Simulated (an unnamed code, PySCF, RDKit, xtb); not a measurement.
# Si2HOF: from the formula to a structure

Only the formula Si2HOF is given. Aim: find the structure of lowest free energy at 298.15 K, then its properties.

The funnel: GFN2-xTB relaxations, single points with a density functional, relaxations at B3LYP/6-31G*, harmonic vibrations, and a last energy at a higher level. All values are calculated.

8 further runs of the same task are left out: 8 set aside as unsound or not needed.

## (1) Drawing up candidates

A program enumerates the bonding patterns with one Lewis structure each (two rings at most, one unusual centre or charged pair), with their diastereomers. O–O, O–halogen and N–halogen bonds and N–N–N chains are not drawn. That gives 12 candidates.

| label | SMILES | spin |
| --- | --- | --- |
| c005 | F[Si@@H]1O[Si]1 | singlet |
| c044 | F[Si@@H]1O[Si]1 | triplet |
| c116 | F[Si]1=[SiH]O1 | singlet |
| c167 | F[Si]1=[Si-][OH+]1 | singlet |
| c195 | O=[SiH][Si]F | triplet |
| c226 | O=[SiH][Si]F | singlet |
| c241 | O[Si](F)=[Si] | triplet |
| c258 | O=[Si]=[SiH]F | singlet |
| c429 | O[Si](F)=[Si] | singlet |
| c562 | O=[Si](F)[SiH] | triplet |
| c761 | O[Si]#[Si]F | singlet |
| c891 | O=[Si](F)[SiH] | singlet |

Candidates are built by distance geometry, with a force field where one applies, in up to four conformers (letters a to d). 6 starts with atoms placed at random are added, to find patterns that the rules miss.

## (2) First filter: tight binding

All 24 starts are relaxed the same way. One of them, c281 (atoms placed at random), in full:

The input, start.xyz:

```xyz
5
c281
F     -0.624840    -1.584200    -0.550670
O      0.410640     0.239690    -0.113790
Si     0.529270    -1.667320     0.923090
Si     0.298330     0.554460    -1.735260
H     -1.204240     0.567460    -1.249910
```

On the command line:

```bash
$ xtb start.xyz --gfn 2 --opt
```

The log of the run (excerpt; [...] marks lines left out):

```text
* xtb version 6.7.1
[...]
          :  # basis functions                  29          :
[...]
          :  # electrons                        22          :
[...]
          :  Hamiltonian                  GFN2-xTB          :
[...]
          :  net charge                          0          :
          :  unpaired electrons                  0          :
[...]
   *** convergence criteria satisfied after 22 iterations ***
[...]
   *** GEOMETRY OPTIMIZATION CONVERGED AFTER 16 ITERATIONS ***
[...]
   *** convergence criteria satisfied after 3 iterations ***
[...]
         ::                     SUMMARY                     ::
         :::::::::::::::::::::::::::::::::::::::::::::::::::::
         :: total energy             -12.835382739934 Eh    ::
         :: gradient norm              0.000828721655 Eh/a0 ::
         :: HOMO-LUMO gap              2.626605998396 eV    ::
         ::.................................................::
         :: SCC energy               -12.878880158814 Eh    ::
         :: -> isotropic ES            0.043040891897 Eh    ::
         :: -> anisotropic ES         -0.005760171169 Eh    ::
         :: -> anisotropic XC         -0.014970101689 Eh    ::
         :: -> dispersion             -0.003407063462 Eh    ::
         :: repulsion energy           0.043497418879 Eh    ::
         :: add. restraining           0.000000000000 Eh    ::
         :: total charge              -0.000000000000 e     ::
         :::::::::::::::::::::::::::::::::::::::::::::::::::::
[...]
        11        2.0000           -0.3232437              -8.7959 (HOMO)
        12                         -0.2267177              -6.1693 (LUMO)
[...]
     #   Z          covCN         q      C6AA      α(0)
     1   9 F        0.704    -0.318    12.538     4.181
     2   8 O        1.540    -0.442    21.760     6.293
     3  14 Si       1.530     0.484   184.744    28.970
     4  14 Si       1.733     0.391   184.956    28.906
     5   1 H        0.908    -0.115     6.126     3.872
[...]
     #   Z sym  total        # sym  WBO       # sym  WBO       # sym  WBO
 ---------------------------------------------------------------------------
     1   9 F    1.136 --     3 Si   1.092
     2   8 O    2.377 --     3 Si   1.220     4 Si   1.101
     3  14 Si   2.432 --     2 O    1.220     1 F    1.092     4 Si   0.102
     4  14 Si   2.156 --     2 O    1.101     5 H    0.943     3 Si   0.102
     5   1 H    0.987 --     4 Si   0.943
 ---------------------------------------------------------------------------
[...]
molecular dipole:
                 x           y           z       tot (Debye)
 q only:        0.456       0.669       0.188
   full:       -0.128       0.562       0.087       1.482
molecular quadrupole (traceless):
[...]
          | TOTAL ENERGY              -12.835382739934 Eh   |
          | GRADIENT NORM               0.000828721655 Eh/α |
          | HOMO-LUMO GAP               2.626605998396 eV   |
           -------------------------------------------------
[...]
```

## (3) What the search left

24 of the 24 relaxations converged; 8 ended on a minimum already found. 16 distinct structures remain:

| label | start | SMILES after | spin | energy (kcal/mol) | note |
| --- | --- | --- | --- | --- | --- |
| c258a | drawn | [O][Si][SiH][F] ‡ | singlet | 0.0 |  |
| c226b | drawn and random | O=[SiH][Si]F | singlet | 0.0 |  |
| c956 | random | [F][Si][O][SiH] ‡ | singlet | 1.5 |  |
| c281 | random and drawn | [F][Si][O][SiH] ‡ | singlet | 1.5 |  |
| c891a | drawn | O=[Si](F)[SiH] | singlet | 8.4 |  |
| c005a | drawn | F[Si@@H]1O[Si]1 | singlet | 8.7 |  |
| c917 | random | [F][SiH][O][Si] ‡ | singlet | 18.6 |  |
| c195b | drawn | O=[SiH][Si]F | triplet | 34.1 |  |
| c195c | drawn | O=[SiH][Si]F | triplet | 34.6 |  |
| c167a | drawn | [OH][Si][Si][F] ‡ | singlet | 34.6 | bonds changed |
| c761a | drawn | [OH][Si][Si][F] ‡ | singlet | 35.2 |  |
| c043 | random | [OH][Si][Si][F] ‡ | singlet | 35.6 |  |
| c429a | drawn | O[Si](F)=[Si] | singlet | 38.2 |  |
| c562b | drawn | O=[Si](F)[SiH] | triplet | 39.8 |  |
| c044b | drawn | [O][SiH]([F])[Si] ‡ | triplet | 45.6 | bonds changed |
| c241a | drawn | O[Si](F)=[Si] | triplet | 52.1 |  |

‡ marks the bonded skeleton alone, with all bonds drawn single: no Lewis structure was assigned that passes a check against the bond lengths.

GFN2-xTB has no spin polarisation, so it can't rank spin states and is rough for open shells.

## (4) Second filter: single points

A choice of the minima (the low ones first, few conformers of a pattern, up to a cap) and the lowest that fell apart get a single point at r2SCAN-D4/def2-SVP on the tight-binding geometry, and one at HF/STO-3G for comparison. The lowest singlets are also tried as triplets at the same geometry (label ending in t). The first, c258a:

The input, input.yaml:

```yaml
crystal:
  periodic: [false, false, false]
  atoms:
    - {symbol: F, position_ang: [0.960552, 0.526696, -1.508660]}
    - {symbol: O, position_ang: [-2.700183, 0.235449, -0.603439]}
    - {symbol: Si, position_ang: [-1.776344, -0.241347, -1.710410]}
    - {symbol: Si, position_ang: [-0.239403, 1.423565, -2.123123]}
    - {symbol: H, position_ang: [0.507717, 2.697527, -1.880830]}
basis:
  gaussian: {orbitals: def2-SVP}
hamiltonian: {xc: {name: r2SCAN}, dispersion: d4}
scf: {lower_state_search: off}
output: {orbitals: {seedname: orbitals}}
```

On the command line:

```bash
$ dft run input.yaml --threads 1 --pin off --max-ram 2610MiB --events-out events.jsonl --progress --plain --runs-dir runs
```

The log of the run (excerpt; [...] marks lines left out):

```text
Warning: RAYON_NUM_THREADS=1 ignored (pool sized by the plan → 1); use --threads N
Functional definition: r2SCAN
  name "r2SCAN"
[...]
741 factors; their error is unknown
[...]
mean field -20521.62728320 eV, -754.1558925989 hartree, gradient 6.2e-6 eV, S^2 0.000000; 0 other end points of the search recorded, 0 dependent functions left out
reference -20521.62729146 eV, -754.1558929025 hartree; 23, 23 occupied and 46, 46 virtual orbitals, 741 factors
Total energy: -20521.65457388 eV, -754.1568955132 hartree
Checks for a lower state left out: stability, starts, cluster_reference, orbital_swaps, neighbouring_geometries, increment
```

It took 1.6 s on 1 thread of Intel Xeon at 2.70GHz, shared host.

Relative energies in kcal/mol, each column from its lowest structure that stays in one piece:

| label | SMILES | spin | GFN2-xTB | HF/STO-3G | r2SCAN-D4/def2-SVP |
| --- | --- | --- | --- | --- | --- |
| c281 | [F][Si][O][SiH] ‡ | singlet | 1.5 | 0.0 | 0.0 |
| c956 | [F][Si][O][SiH] ‡ | singlet | 1.5 | 0.0 | 0.2 |
| c005a | F[Si@@H]1O[Si]1 | singlet | 8.7 | 21.3 | 0.8 |
| c917 | [F][SiH][O][Si] ‡ | singlet | 18.6 | 27.0 | 15.1 |
| c281t | [F][Si][O][SiH] ‡ | triplet | – | – | 34.1 |
| c891a | O=[Si](F)[SiH] | singlet | 8.4 | 78.4 | 38.0 |
| c562b | O=[Si](F)[SiH] | triplet | 39.8 | 73.6 | 41.0 |
| c005at | F[Si@@H]1O[Si]1 | triplet | – | – | 42.9 |
| c226b | O=[SiH][Si]F | singlet | 0.0 | 70.3 | 42.9 |
| c195c | O=[SiH][Si]F | triplet | 34.6 | 74.6 | 50.7 |
| c195b | O=[SiH][Si]F | triplet | 34.1 | 73.3 | 52.3 |
| c258a | [O][Si][SiH][F] ‡ | singlet | 0.0 | 87.6 | 54.0 |
| c044b | [O][SiH]([F])[Si] ‡ | triplet | 45.6 | 83.4 | 61.3 |

‡ marks the bonded skeleton alone, with all bonds drawn single: no Lewis structure was assigned that passes a check against the bond lengths.

## (5) Relaxing the best candidates

4 candidates are relaxed at B3LYP/6-31G* (chosen among the lowest in one piece). The first, c281:

The input, input.yaml:

```yaml
crystal:
  periodic: [false, false, false]
  atoms:
    - {symbol: F, position_ang: [-0.231887, -2.458286, -0.301807]}
    - {symbol: O, position_ang: [0.402482, -0.094202, -0.258389]}
    - {symbol: Si, position_ang: [0.278226, -1.317394, 0.771317]}
    - {symbol: Si, position_ang: [0.180934, 0.782534, -1.624272]}
    - {symbol: H, position_ang: [-1.220595, 1.197438, -1.313389]}
basis:
  gaussian:
    orbitals: 6-31G_st_-spherical.json
relax:
  f_tol: 0.003
hamiltonian:
  xc: {name: B3LYP}
scf:
  lower_state_search: "off"
```

The basis set 6-31G* is read from a file made from the Basis Set Exchange's data (not shown).

On the command line:

```bash
$ dft run input.yaml --threads 1 --pin off --max-ram 2610MiB --events-out events.jsonl --progress --plain --runs-dir runs
```

The log of the run (excerpt; [...] marks lines left out):

```text
Warning: RAYON_NUM_THREADS=1 ignored (pool sized by the plan → 1); use --threads N
[...]
Functional definition: B3LYP
  name "B3LYP"
[...]
658 factors; integrals over basis functions are off by at most 5.1e-4 eV
[...]
mean field -20536.41983822 eV, -754.6995089694 hartree, gradient 8.0e-7 eV, S^2 0.000000; 0 other end points of the search recorded, 0 dependent functions left out
[...]
reference -20536.42005366 eV, -754.6995168867 hartree; 23, 23 occupied and 43, 43 virtual orbitals, 658 factors
relax step   1: F+E_penalty+E_count = -20536.41983822 eV  Δ(F+E_penalty+E_count) = +0.000e0 eV  max|allowed force component| = 1.725e0 eV/Å  Δτ_max = 0.0000 Å  (15 SCF iters, accepted)
[...]
relax step   4: F+E_penalty+E_count = -20536.55360006 eV  Δ(F+E_penalty+E_count) = -1.312e-2 eV  max|allowed force component| = 1.499e-1 eV/Å  Δτ_max = 0.0925 Å  (19 SCF iters, accepted)
[...]
relax step  13: F+E_penalty+E_count = -20536.56772744 eV  Δ(F+E_penalty+E_count) = -5.726e-5 eV  max|allowed force component| = 5.535e-3 eV/Å  Δτ_max = 0.0049 Å  (14 SCF iters, accepted)
[...]
relax step  14: F+E_penalty+E_count = -20536.56772932 eV  Δ(F+E_penalty+E_count) = -1.875e-6 eV  max|allowed force component| = 2.565e-3 eV/Å  Δτ_max = 0.0018 Å  (14 SCF iters, accepted)
Total energy: -20536.56794656 eV, -754.7049518504 hartree
Atom 0 at    -0.128699    -2.700335    -0.083186 Å, force    -0.000141     0.000338     0.000506 eV/Å
Atom 1 at     0.203183    -0.209934    -0.404678 Å, force    -0.000084    -0.001454     0.000648 eV/Å
Atom 2 at     0.330183    -1.386693     0.756143 Å, force     0.000317     0.001830    -0.002565 eV/Å
Atom 3 at     0.227634     0.962125    -1.596752 Å, force    -0.001892    -0.000275     0.002272 eV/Å
Atom 4 at    -1.223141     1.444927    -1.398068 Å, force     0.001800    -0.000440    -0.000861 eV/Å
Dipole moment:    -0.005178     0.189499     0.039444 e Å
Checks for a lower state left out: stability, starts, cluster_reference, orbital_swaps, neighbouring_geometries, increment
```

Run time: 24 s. Hardware: 1 thread of Intel Xeon at 2.70GHz, shared host; peak memory 0.14 GiB.

Energy change by step (eV): 0.0000, -0.0828, -0.1206, -0.1338, -0.1348, -0.1432, -0.1423, -0.1467, -0.1474, -0.1472, -0.1478, -0.1478, -0.1479, -0.1479.

After the run. Bond lengths: F1–Si3 1.625 Å, O2–Si3 1.658 Å, O2–Si4 1.672 Å, Si4–H5 1.542 Å. Angles: F1–Si3–O2 101.0°, Si3–O2–Si4 174.7°, O2–Si4–H5 96.5°.

## (6) Ranking at B3LYP/6-31G*

| label | spin | r2SCAN-D4/def2-SVP (kcal/mol) | B3LYP/6-31G*, relaxed (kcal/mol) | time | note |
| --- | --- | --- | --- | --- | --- |
| c956 | singlet | 0.2 | 0.0 | 27 s | same minimum as c281 |
| c281 | singlet | 0.0 | 0.0 | 24 s |  |
| c917 | singlet | 15.1 | 2.6 | 24 s | rearranged to [F][Si]1[O][SiH]1 ‡ |
| c005a | singlet | 0.8 | 4.1 | 18 s |  |

‡ marks the bonded skeleton alone, with all bonds drawn single: no Lewis structure was assigned that passes a check against the bond lengths.

c956: Bond lengths: F1–Si3 1.625 Å, O2–Si3 1.658 Å, O2–Si4 1.672 Å, Si4–H5 1.542 Å. Angles: F1–Si3–O2 101.0°, Si3–O2–Si4 174.6°, O2–Si4–H5 96.5°.

c281: Bond lengths: F1–Si3 1.625 Å, O2–Si3 1.658 Å, O2–Si4 1.672 Å, Si4–H5 1.542 Å. Angles: F1–Si3–O2 101.0°, Si3–O2–Si4 174.7°, O2–Si4–H5 96.5°.

c917: Bond lengths: F1–Si3 1.633 Å, O2–Si3 1.760 Å, O2–Si4 1.655 Å, Si4–H5 1.628 Å. Angles: F1–Si3–O2 99.0°, Si3–O2–Si4 102.4°, O2–Si4–H5 89.7°. A long bond or contact: Si3–Si4 2.662 Å.

c005a: Bond lengths: F1–Si3 1.619 Å, O2–Si3 1.729 Å, O2–Si4 1.700 Å, Si3–Si4 2.281 Å, Si3–H5 1.485 Å. Angles: F1–Si3–O2 110.6°, F1–Si3–Si4 122.4°, O2–Si3–Si4 47.8°, Si3–O2–Si4 83.4°, O2–Si4–Si3 48.9°, F1–Si3–H5 106.2°, O2–Si3–H5 108.8°, Si4–Si3–H5 130.5°.

## (7) Harmonic analysis of the finalists

The lowest few in one piece go on as finalists. Harmonic vibrations at B3LYP/6-31G* test each finalist and give the zero-point energy and the thermal terms. The first, c281:

The input, input.yaml:

```yaml
basis:
  gaussian:
    orbitals: 6-31G_st_-spherical.json
crystal:
  periodic: [false, false, false]
  atoms:
    - {symbol: F, position_ang: [-0.128699, -2.700335, -0.083186]}
    - {symbol: O, position_ang: [0.203183, -0.209934, -0.404678]}
    - {symbol: Si, position_ang: [0.330183, -1.386693, 0.756143]}
    - {symbol: Si, position_ang: [0.227634, 0.962125, -1.596752]}
    - {symbol: H, position_ang: [-1.223141, 1.444927, -1.398068]}
hamiltonian:
  xc: {name: B3LYP}
scf:
  lower_state_search: "off"
phonons: {}
```

The basis set 6-31G* is read from a file made from the Basis Set Exchange's data (not shown).

On the command line:

```bash
$ dft run input.yaml --threads 1 --pin off --max-ram 2610MiB --events-out events.jsonl --progress --plain --runs-dir runs
```

The log of the run (excerpt; [...] marks lines left out):

```text
Warning: RAYON_NUM_THREADS=1 ignored (pool sized by the plan → 1); use --threads N
[... 2 set-up lines as earlier in the session ...]
[...]
656 factors; integrals over basis functions are off by at most 4.3e-4 eV
[...]
mean field -20536.56772558 eV, -754.7049437295 hartree, gradient 1.1e-6 eV, S^2 0.000000; 0 other end points of the search recorded, 0 dependent functions left out
[...]
reference -20536.56794450 eV, -754.7049517746 hartree; 23, 23 occupied and 43, 43 virtual orbitals, 656 factors
[...]
656 factors; integrals over basis functions are off by at most 4.3e-4 eV
mean field -20536.56771711 eV, -754.7049434181 hartree, gradient 1.1e-6 eV, S^2 0.000000; 0 other end points of the search recorded, 0 dependent functions left out
[...]
reference -20536.56793602 eV, -754.7049514629 hartree; 23, 23 occupied and 43, 43 virtual orbitals, 656 factors
[...]
656 factors; integrals over basis functions are off by at most 4.3e-4 eV
[...]
mean field -20536.56772254 eV, -754.7049436177 hartree, gradient 1.2e-6 eV, S^2 0.000000; 0 other end points of the search recorded, 0 dependent functions left out
[...]
reference -20536.56794146 eV, -754.7049516630 hartree; 23, 23 occupied and 43, 43 virtual orbitals, 656 factors
Total energy: -20536.56794450 eV, -754.7049517746 hartree
Atom 0 at    -0.128699    -2.700335    -0.083186 Å, force    -0.000162     0.000370     0.000413 eV/Å
Atom 1 at     0.203183    -0.209934    -0.404678 Å, force    -0.000073    -0.001437     0.000714 eV/Å
Atom 2 at     0.330183    -1.386693     0.756143 Å, force     0.000350     0.001826    -0.002481 eV/Å
Atom 3 at     0.227634     0.962125    -1.596752 Å, force    -0.001915    -0.000321     0.002228 eV/Å
Atom 4 at    -1.223141     1.444927    -1.398068 Å, force     0.001801    -0.000439    -0.000874 eV/Å
Dipole moment:    -0.005176     0.189496     0.039445 e Å
Vibrations: 80.85 123.08 201.60 326.71 555.21 860.04 874.85 1053.04 1977.61 cm⁻¹, zero-point energy 0.375238 eV
Checks for a lower state left out: stability, starts, cluster_reference, orbital_swaps, neighbouring_geometries, increment
```

It took 43 s on 1 thread of Intel Xeon at 2.70GHz, shared host; peak memory 0.15 GiB.

## (8) Zero-point energy and free-energy terms

At 298.15 K and 1 atm, ideal gas, rigid rotor and harmonic oscillator:

| label | SMILES | spin | point group | lowest mode (cm⁻¹) | zero-point (kcal/mol) | G − E (kcal/mol) |
| --- | --- | --- | --- | --- | --- | --- |
| c281 | [F][Si][O][SiH] ‡ | singlet | C1 | 81 | 8.7 | -10.5 |
| c917 | [F][Si]1[O][SiH]1 ‡ | singlet | C1 | 116 | 8.8 | -9.7 |
| c005a | F[Si@@H]1O[Si]1 | singlet | C1 | 191 | 10.1 | -7.9 |

Chiral structures get −RT ln 2 for their mirror image.

‡ marks the bonded skeleton alone, with all bonds drawn single: no Lewis structure was assigned that passes a check against the bond lengths.

## (9) Energies at the top level

Each finalist gets a single point at CCSD(T)/def2-TZVPP.

c281, CCSD(T)/def2-TZVPP:

input.yaml: that of step 7 with these lines changed.

```diff
@@ -1,4 +1 @@
-basis:
-  gaussian:
-    orbitals: 6-31G_st_-spherical.json
 crystal:
@@ -11,6 +8,8 @@
     - {symbol: H, position_ang: [-1.223141, 1.444927, -1.398068]}
-hamiltonian:
-  xc: {name: B3LYP}
-scf:
-  lower_state_search: "off"
-phonons: {}
+basis:
+  gaussian:
+    orbitals: def2-TZVPP
+total_charge: 0
+correlation:
+  method: ccsd_t
+  frozen_orbitals: {F: 1, Si: 5, O: 1, H: 0}
```

On the command line:

```bash
$ dft run input.yaml --threads 1 --pin off --max-ram 2610MiB --events-out events.jsonl --progress --plain --runs-dir runs
```

The log of the run (excerpt; [...] marks lines left out):

```text
Warning: RAYON_NUM_THREADS=1 ignored (pool sized by the plan → 1); use --threads N
Functional definition: HF
  name "HF"
[...]
981 factors; integrals over basis functions are off by at most 8.5e-4 eV
[...]
mean field -20488.13585199 eV, -752.9251052035 hartree, gradient 1.9e-6 eV, S^2 0.000000; 0 other end points of the search recorded, 0 dependent functions left out; unrestricted orbitals would lower it
12 core orbitals not correlated: weight in the atoms' cores, before any rotation towards them, 1.000 or more for the frozen orbitals, at most 0.000 for the correlated occupied ones
reference -20488.13585199 eV, -752.9251052035 hartree; 11, 11 occupied and 137, 137 virtual orbitals, 981 factors
second order -18.42478247 eV of doubles, -0.00000000 eV of singles
cycle   1  -18.41279780 eV  change    1.2e-2 eV  update   1.2e-1
[...]
cycle  12  -19.10548148 eV  change   -8.8e-6 eV  update   5.3e-6
perturbative correction -0.70892836 eV, -0.0260526367 hartree
Total energy: -20507.95026184 eV, -753.6532713345 hartree
```

It took 39 s on 1 thread of Intel Xeon at 2.70GHz, shared host; peak memory 1.1 GiB.

## (10) c917 at CCSD(T)/def2-TZVPP

The input, input.yaml:

```yaml
crystal:
  periodic: [false, false, false]
  atoms:
    - {symbol: F, position_ang: [1.513121, -0.760598, -0.334894]}
    - {symbol: O, position_ang: [-0.568900, 0.661462, -0.884189]}
    - {symbol: Si, position_ang: [-0.088989, -0.796093, -0.022574]}
    - {symbol: Si, position_ang: [-0.390497, 1.832472, 0.271408]}
    - {symbol: H, position_ang: [-0.051085, 0.682826, 1.373540]}
basis:
  gaussian:
    orbitals: def2-TZVPP
correlation:
  method: ccsd_t
  frozen_orbitals: {F: 1, Si: 5, O: 1, H: 0}
```

On the command line:

```bash
$ dft run input.yaml --threads 1 --pin off --max-ram 2610MiB --events-out events.jsonl --progress --plain --runs-dir runs
```

The log of the run (excerpt; [...] marks lines left out):

```text
Warning: RAYON_NUM_THREADS=1 ignored (pool sized by the plan → 1); use --threads N
[... 2 set-up lines as earlier in the session ...]
[...]
987 factors; integrals over basis functions are off by at most 1.1e-3 eV
[...]
mean field -20487.72211648 eV, -752.9099007038 hartree, gradient 9.9e-6 eV, S^2 0.000000; 0 other end points of the search recorded, 0 dependent functions left out
12 core orbitals not correlated: weight in the atoms' cores, before any rotation towards them, 1.000 or more for the frozen orbitals, at most 0.000 for the correlated occupied ones
reference -20487.72211648 eV, -752.9099007038 hartree; 11, 11 occupied and 137, 137 virtual orbitals, 987 factors
second order -18.79586572 eV of doubles, -0.00000000 eV of singles
cycle   1  -18.66962693 eV  change    1.3e-1 eV  update   1.3e-1
[...]
cycle  12  -19.36765187 eV  change   -2.3e-5 eV  update   1.1e-5
perturbative correction -0.78302235 eV, -0.0287755407 hartree
Total energy: -20507.87279070 eV, -753.6504243229 hartree
```

Wall time 36 s (1 thread of Intel Xeon at 2.70GHz, shared host); peak memory 1.1 GiB.

For c281, c005a the log finds that unrestricted Hartree-Fock orbitals lie lower, a sign to watch the closed-shell reference there.

## (11) Free energies and the winner

Energies in kcal/mol from c281; G adds the thermal terms to the CCSD(T)/def2-TZVPP energy.

| label | SMILES | spin | B3LYP/6-31G* | HF/def2-TZVPP | MP2/def2-TZVPP | CCSD(T)/def2-TZVPP | G | share at equilibrium | T1 |
| --- | --- | --- | --- | --- | --- | --- | --- | --- | --- |
| c281 | [F][Si][O][SiH] ‡ | singlet | 0.0 | 0.0 | 0.0 | 0.0 | 0.0 | 98.8 % | 0.017 |
| c917 | [F][Si]1[O][SiH]1 ‡ | singlet | 2.6 | 9.5 | 1.0 | 1.8 | 2.6 | 1.2 % | 0.019 |
| c005a | F[Si@@H]1O[Si]1 | singlet | 4.1 | 10.9 | 0.6 | 2.8 | 5.4 | < 0.1 % | 0.018 |

‡ marks the bonded skeleton alone, with all bonds drawn single: no Lewis structure was assigned that passes a check against the bond lengths.

Lowest found: c281, `[F][Si][O][SiH]` ‡, a singlet of point group C1. Bond lengths: F1–Si3 1.625 Å, O2–Si3 1.658 Å, O2–Si4 1.672 Å, Si4–H5 1.542 Å. Angles: F1–Si3–O2 101.0°, Si3–O2–Si4 174.7°, O2–Si4–H5 96.5°.

```xyz
5

F    -0.1287   -2.7003   -0.0832
O     0.2032   -0.2099   -0.4047
Si    0.3302   -1.3867    0.7561
Si    0.2276    0.9621   -1.5968
H    -1.2231    1.4449   -1.3981
```

‡ marks the bonded skeleton alone, with all bonds drawn single: no Lewis structure was assigned that passes a check against the bond lengths.

(Continued in part 2 of 2.)
